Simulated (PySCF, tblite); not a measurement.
**C₂H₁₀B₂OSi: geometry, infrared bands and NMR shifts**

What infrared bands and NMR shifts should C₂H₁₀B₂OSi (`BCB(C)O[SiH3]`) show?

Computed with tblite 0.8.0 and PySCF 2.14.0, with density-fitted response routines of our own, on a single molecule in the gas phase. Atoms are numbered from 0 throughout.

### Step 1. Starting geometry

16 atoms, charge 0, multiplicity 1; geometry from: force field or distance geometry start.

Bonds of the start (Å): B0–C1 1.58, C1–B2 1.61, B2–C3 1.56, B2–O4 1.44, O4–Si5 1.70, B0–H6 1.17, B0–H7 1.19, C1–H8 1.10, C1–H9 1.12, C3–H10 1.10, C3–H11 1.12, C3–H12 1.13, Si5–H13 1.49, Si5–H14 1.48, Si5–H15 1.48.

### Step 2. Relaxing the molecule with GFN2-xTB

Job settings and geometry (Å):

```
{"job": {"kind": "relax", "xc": "GFN2-xTB", "basis": "xTB"}, "charge": 0, "multiplicity": 1}
B     -2.214400     0.383300    -0.971300
C     -0.942900     0.927700    -0.199800
B     -0.005300    -0.330600     0.173500
C     -0.460300    -1.216000     1.369600
O      1.041500    -0.644300    -0.758000
Si     2.464500     0.256800    -0.523400
H     -2.370600    -0.746100    -1.218300
H     -2.754000     1.196800    -1.659800
H     -0.368900     1.610200    -0.840900
H     -1.227700     1.362500     0.787300
H      0.313000    -1.905200     1.752700
H     -1.366800    -1.838900     1.153000
H     -0.766500    -0.535400     2.217500
H      3.529400    -0.408800    -1.318600
H      2.315700     1.686700    -0.894100
H      2.805600     0.210000     0.919100
```

Command:

```sh
OMP_NUM_THREADS=1 python probes_run.py task.json out
```

One launch serves the whole session: the jobs run in the order shown.

What it wrote:

```text
step      E/eV     max force
  0    -481.47728    2.787
  1    -481.76039    1.817
  2    -481.91715    0.891
  3    -481.97559    0.779
  4    -482.02810    0.372
  5    -482.04513    0.411
  6    -482.09394    0.496
  7    -482.11949    0.390
  8    -482.14437    0.407
  9    -482.16696    0.384
 10    -482.19215    0.441
 11    -482.21580    0.427
 12    -482.23658    0.342
 13    -482.25213    0.287
 14    -482.26742    0.314
 15    -482.28702    0.418
 16    -482.30881    0.480
 17    -482.32576    0.378
 18    -482.33627    0.264
 19    -482.34458    0.237
 20    -482.35224    0.284
 21    -482.36115    0.349
 22    -482.37110    0.323
 23    -482.37999    0.204
 24    -482.38617    0.208
 25    -482.39064    0.195
 26    -482.39460    0.159
 27    -482.39733    0.130
 28    -482.39943    0.114
 29    -482.40171    0.146
 30    -482.40490    0.224
 31    -482.40876    0.218
 32    -482.41204    0.146
 33    -482.41497    0.116
 34    -482.41780    0.148
 35    -482.42117    0.205
 36    -482.42520    0.205
 37    -482.42991    0.185
 38    -482.43542    0.205
 39    -482.44121    0.259
 40    -482.44684    0.260
 41    -482.45261    0.230
 42    -482.45957    0.170
 43    -482.46497    0.185
 44    -482.46832    0.156
 45    -482.47079    0.141
 46    -482.47378    0.131
 47    -482.47868    0.216
 48    -482.48360    0.248
 49    -482.48795    0.145
 50    -482.49094    0.103
 51    -482.49355    0.131
 52    -482.49669    0.218
 53    -482.49987    0.214
 54    -482.50431    0.155
 55    -482.50864    0.153
 56    -482.51196    0.158
 57    -482.51683    0.182
 58    -482.52294    0.227
 59    -482.52623    0.315
 60    -482.53108    0.198
 61    -482.53355    0.130
 62    -482.53653    0.119
 63    -482.53888    0.169
 64    -482.54302    0.195
 65    -482.54729    0.221
 66    -482.55084    0.146
 67    -482.55289    0.125
 68    -482.55342    0.132
 69    -482.55494    0.078
 70    -482.55559    0.056
 71    -482.55635    0.051
 72    -482.55663    0.042
 73    -482.55695    0.028
 74    -482.55714    0.026
 75    -482.55728    0.027
 76    -482.55744    0.028
 77    -482.55762    0.029
 78    -482.55781    0.029
 79    -482.55801    0.025
 80    -482.55822    0.037
 81    -482.55851    0.044
 82    -482.55901    0.050
 83    -482.55984    0.063
 84    -482.56096    0.076
 85    -482.56205    0.060
 86    -482.56282    0.063
 87    -482.56333    0.058
 88    -482.56394    0.058
 89    -482.56497    0.083
 90    -482.56645    0.094
 91    -482.56806    0.090
 92    -482.56951    0.091
 93    -482.57081    0.081
 94    -482.57219    0.111
 95    -482.57386    0.118
 96    -482.57529    0.089
 97    -482.57620    0.072
 98    -482.57686    0.100
 99    -482.57755    0.074
100    -482.57857    0.056
101    -482.57912    0.056
102    -482.57960    0.038
103    -482.58000    0.048
104    -482.58051    0.047
105    -482.58105    0.044
106    -482.58161    0.057
107    -482.58240    0.067
108    -482.58336    0.068
109    -482.58414    0.052
110    -482.58460    0.052
111    -482.58495    0.052
112    -482.58541    0.062
113    -482.58615    0.075
114    -482.58687    0.049
115    -482.58727    0.033
116    -482.58744    0.039
117    -482.58755    0.034
118    -482.58767    0.026
119    -482.58786    0.024
120    -482.58797    0.026
121    -482.58813    0.030
122    -482.58826    0.026
123    -482.58840    0.021
124    -482.58850    0.027
125    -482.58862    0.032
126    -482.58878    0.034
127    -482.58900    0.032
128    -482.58925    0.036
129    -482.58952    0.040
130    -482.58977    0.044
131    -482.59001    0.036
132    -482.59028    0.038
133    -482.59060    0.044
134    -482.59097    0.049
135    -482.59135    0.043
136    -482.59167    0.038
137    -482.59188    0.037
138    -482.59205    0.032
139    -482.59219    0.026
140    -482.59232    0.021
141    -482.59243    0.026
142    -482.59257    0.033
143    -482.59274    0.036
144    -482.59291    0.036
145    -482.59304    0.032
146    -482.59312    0.026
147    -482.59319    0.022
148    -482.59327    0.020
149    -482.59337    0.017
150    -482.59346    0.015
151    -482.59351    0.011
152    -482.59354    0.010
153    -482.59356    0.011
```

Along the way: (not every step is listed)

```csv
step,energy from step 0 (eV),largest force (eV/Å)
0,0.0000,2.7866
1,-0.2831,1.8171
2,-0.4399,0.8914
3,-0.4983,0.7794
4,-0.5508,0.3720
5,-0.5678,0.4109
6,-0.6167,0.4955
7,-0.6422,0.3901
8,-0.6671,0.4069
22,-0.8938,0.3227
36,-0.9479,0.2053
50,-1.0137,0.1028
64,-1.0657,0.1954
78,-1.0805,0.0292
92,-1.0922,0.0911
106,-1.1043,0.0572
120,-1.1107,0.0255
134,-1.1137,0.0492
148,-1.1160,0.0195
149,-1.1161,0.0167
150,-1.1162,0.0148
151,-1.1162,0.0112
152,-1.1163,0.0104
153,-1.1163,0.0107
```

Distances of close pairs at the start and the end, largest changes first:

```csv
bond,before (Å),after (Å),change (Å)
B2–O4,1.436,1.322,-0.114
O4–Si5,1.701,1.612,-0.089
C3–H12,1.130,1.089,-0.041
B2–C3,1.556,1.590,+0.034
C3–H11,1.121,1.088,-0.033
B0–C1,1.584,1.555,-0.029
C1–H9,1.116,1.088,-0.028
Si5–H13,1.486,1.461,-0.025
```

The end geometry stands in the next job.

### Step 3. Infrared spectrum with GFN2-xTB

Job settings and geometry (Å):

```
{"job": {"kind": "ir", "xc": "GFN2-xTB", "basis": "xTB"}, "charge": 0, "multiplicity": 1}
B     -1.596553     0.480420    -1.324746
C     -1.133714     0.926404     0.091013
B     -0.100797    -0.209410     0.577457
C     -0.580564    -1.345628     1.581688
O      1.147347    -0.199264     0.141247
Si     2.361369     0.349229    -0.766489
H     -2.507288    -0.246456    -1.443799
H     -1.012274     0.827081    -2.278674
H     -0.597196     1.873863     0.073891
H     -1.950249     0.990081     0.806518
H      0.169487    -2.119994     1.722155
H     -1.493702    -1.818450     1.227662
H     -0.808995    -0.927622     2.560611
H      2.620593    -0.729375    -1.717599
H      2.033057     1.598081    -1.458873
H      3.441880     0.559984     0.196528
```

What it wrote:

```text
mode    cm-1     km/mol
  1      48.2      0.56
  2      59.4      0.50
  3      69.5      0.74
  4      88.8      0.57
  5     106.5      0.61
  6     175.5      0.28
  7     216.9      0.19
  8     265.4      3.44
  9     390.8      5.34
 10     431.0      4.15
 11     578.0     35.68
 12     613.7     46.27
 13     632.5     85.55
 14     708.0      2.04
 15     754.0    219.83
 16     784.3     26.18
 17     794.1    171.80
 18     817.1     87.56
 19     825.3    359.87
 20     857.0    130.65
 21     885.0     33.46
 22     991.4      4.46
 23    1005.4     51.90
 24    1054.9    330.88
 25    1084.7    126.61
 26    1099.4     82.73
 27    1210.2    116.36
 28    1376.7    519.16
 29    1383.2    278.14
 30    1475.5      0.33
 31    1489.9      2.18
 32    1493.3      4.50
 33    2231.7    352.55
 34    2264.7    356.07
 35    2280.6    121.59
 36    2621.7    120.42
 37    2647.9    160.57
 38    2997.1     39.73
 39    3012.6     25.05
 40    3017.0     38.04
 41    3034.9     32.49
 42    3040.1     26.75
```

Hardware: 1 thread of Arm Neoverse N1, shared host.

Which atoms move in the most intense modes:

| cm⁻¹ | km/mol | atoms |
| --- | --- | --- |
| 754 | 219.8 | H13 49 %, H15 44 % |
| 794 | 171.8 | H14 55 %, H15 21 %, H13 11 % |
| 825 | 359.9 | H15 19 %, H13 18 %, H14 16 %, Si5 12 % |
| 1055 | 330.9 | B2 35 %, H8 22 %, C1 16 % |
| 1377 | 519.2 | B2 27 %, O4 22 %, H12 14 %, H11 13 % |
| 1383 | 278.1 | B2 22 %, O4 20 %, H11 17 %, H12 16 % |
| 2232 | 352.6 | H14 85 % |
| 2265 | 356.1 | H15 71 %, H13 22 % |

### Step 4. Shielding tensors: PBE0/pcSseg-1

The job, as its differences from that of step 3:

```diff
@@ -1,2 +1,2 @@
-{"job": {"kind": "ir", "xc": "GFN2-xTB", "basis": "xTB"}, "charge": 0, "multiplicity": 1}
+{"job": {"kind": "nmr", "xc": "PBE0", "basis": "pcSseg-1"}, "charge": 0, "multiplicity": 1}
 B     -1.596553     0.480420    -1.324746
```

Level: GIAO PBE0/pcSseg-1 NMR shielding, non-relativistic, gas phase.

What it wrote:

```text
coarse grid: 13256 points
cycle   1  E = -496.1395869008  dE =  4.147e-01  |g| = 7.637e-01  |ddm| = 3.371e+00
cycle   2  E = -496.0098983742  dE =  1.297e-01  |g| = 1.127e+00  |ddm| = 1.394e+00
cycle   3  E = -496.2513858372  dE = -2.415e-01  |g| = 1.394e-01  |ddm| = 9.566e-01
cycle   4  E = -496.2553285025  dE = -3.943e-03  |g| = 3.381e-02  |ddm| = 1.222e-01
cycle   5  E = -496.2555997617  dE = -2.713e-04  |g| = 7.005e-03  |ddm| = 3.032e-02
cycle   6  E = -496.2556137334  dE = -1.397e-05  |g| = 1.821e-03  |ddm| = 8.872e-03
cycle   7  E = -496.2556145783  dE = -8.449e-07  |g| = 3.176e-04  |ddm| = 1.715e-03
final grid: 121688 points
cycle   8  E = -496.2975778087  dE = -3.343e-05  |g| = 9.796e-03  |ddm| = 2.247e-02
cycle   9  E = -496.2975584349  dE =  1.937e-05  |g| = 1.423e-02  |ddm| = 1.565e-02
cycle  10  E = -496.2975978224  dE = -3.939e-05  |g| = 1.377e-03  |ddm| = 9.386e-03
cycle  11  E = -496.2975982290  dE = -4.065e-07  |g| = 1.622e-04  |ddm| = 1.188e-03
cycle  12  E = -496.2975982341  dE = -5.176e-09  |g| = 5.548e-05  |ddm| = 1.757e-04
cycle  13  E = -496.2975982350  dE = -8.345e-10  |g| = 1.403e-05  |ddm| = 5.918e-05
converged SCF energy = -496.2975982350

GIAO shielding tensors (ppm)
atom      isotropic    diamagn.    paramagn.     s11        s22        s33       span
  0 B       15.239     193.487    -178.247    -65.371    -23.020    134.109    199.480
  1 C      137.328     258.195    -120.866     61.031    151.251    199.702    138.671
  2 B       50.932     192.366    -141.434      2.460     55.803     94.533     92.073
  3 C      174.124     254.433     -80.309    156.282    169.161    196.929     40.648
  4 O      157.997     396.616    -238.619    -11.207    131.718    353.479    364.686
  5 Si     395.016     880.195    -485.179    360.072    365.480    459.495     99.423
  6 H       23.852      30.521      -6.669     16.027     26.921     28.607     12.580
  7 H       23.789      31.062      -7.273     15.737     26.476     29.153     13.415
  8 H       29.015      33.603      -4.589     25.894     28.506     32.644      6.750
  9 H       28.773      32.532      -3.760     26.729     28.293     31.295      4.566
 10 H       31.383      31.403      -0.019     27.223     29.747     37.181      9.958
 11 H       30.942      31.523      -0.582     27.508     29.506     35.811      8.303
 12 H       31.040      30.571       0.468     28.126     28.944     36.049      7.923
 13 H       26.621      29.492      -2.871     23.407     25.082     31.374      7.967
 14 H       26.184      30.045      -3.861     23.168     25.330     30.054      6.886
 15 H       26.474      28.980      -2.506     23.112     25.185     31.126      8.014
```

It took 35 s on 1 thread of Arm Neoverse N1, shared host; peak memory 0.73 GiB.

Shifts follow as δ = σ(reference) − σ, with reference shieldings (ppm) from runs at the same level and on the same kind of geometry: 1H TMS 31.72, 13C TMS 186.9, 29Si TMS 349.2, 17O H2O 336.1, 11B BF3·OEt2 100.1. The references are single molecules in the gas phase, so shifts against H2O, NH3, PH3, H3PO4 or CFCl3 are not on the usual liquid scales and can be off by tens of ppm. Atoms listed in one row are averaged.

```csv
atoms,environment,σ (ppm),δ (ppm),δ scaled to CDCl3
C1,sp3 CH2 bonded to 2 B,137.3,49.6,46.5
C3,methyl carbon bonded to B,174.1,12.8,10.6
"H6, H7",hydrogen on a boron bonded to C,23.82,7.90,–
"H13, H14, H15",hydrogen on a silicon bonded to O,26.43,5.29,–
"H8, H9",hydrogen on an sp3 CH2 bonded to 2 B,28.89,2.82,2.77
"H10, H11, H12",hydrogen on a methyl carbon bonded to B,31.12,0.60,0.67
B0,"boron bonded to C, 2 H",15.2,84.8,–
B2,"boron bonded to 2 C, O",50.9,49.1,–
O4,"oxygen bonded to B, Si",158.0,178.1,–
Si5,"silicon bonded to O, 3 H",395.0,-45.9,–
```

The scaled column applies a straight-line fit of computed shieldings to shifts measured in CDCl3 (root-mean-square error 0.16 ppm for H, 1.9 ppm for C).

Charges from the same density, by scheme (e):

| atoms | Mulliken | IAO | Hirshfeld | ESP fit |
| --- | --- | --- | --- | --- |
| B0 | 0.12 | 0.05 | 0.14 | 0.42 |
| C1 | -0.60 | -0.57 | -0.22 | -0.53 |
| B2 | 0.52 | 0.45 | 0.25 | 0.72 |
| C3 | -0.51 | -0.59 | -0.20 | -0.71 |
| O4 | -0.56 | -0.61 | -0.23 | -0.48 |
| Si5 | 0.69 | 0.89 | 0.41 | 0.57 |

Mayer bond orders: B0–C1 1.06, C1–B2 0.93, B2–C3 1.03, B2–O4 1.17, O4–Si5 0.91.

### Step 5. What came out

```
                                                              quantity                       value
                             strongest single infrared mode (GFN2-xTB)       1377 cm⁻¹, 519 km/mol
                                          zero-point energy (GFN2-xTB)               72.8 kcal/mol
                                13C shifts against TMS (PBE0/pcSseg-1)              49.6, 12.8 ppm
1H shifts against TMS (PBE0/pcSseg-1, means over atoms taken as alike)  7.90, 5.29, 2.82, 0.60 ppm
                           11B shifts against BF3·OEt2 (PBE0/pcSseg-1)              84.8, 49.1 ppm
                                17O shifts against H2O (PBE0/pcSseg-1)                   178.1 ppm
                               29Si shifts against TMS (PBE0/pcSseg-1)                   -45.9 ppm
```

**Reading.** Over 153 steps the energy fell by 1.116 eV; of the close pairs, B2–O4 changed most, 1.436 to 1.322 Å. No mode is imaginary among the 42: a minimum at this level. The strongest single mode, at 1377 cm⁻¹, is carried by B2, O4, H12, H11. GFN2-xTB is a fitted tight-binding method: band positions and strengths are rough. Its intensities can rank the bands wrongly. At PBE0/pcSseg-1: The largest span, 365 ppm, is at O4, where the paramagnetic term is -239 ppm.
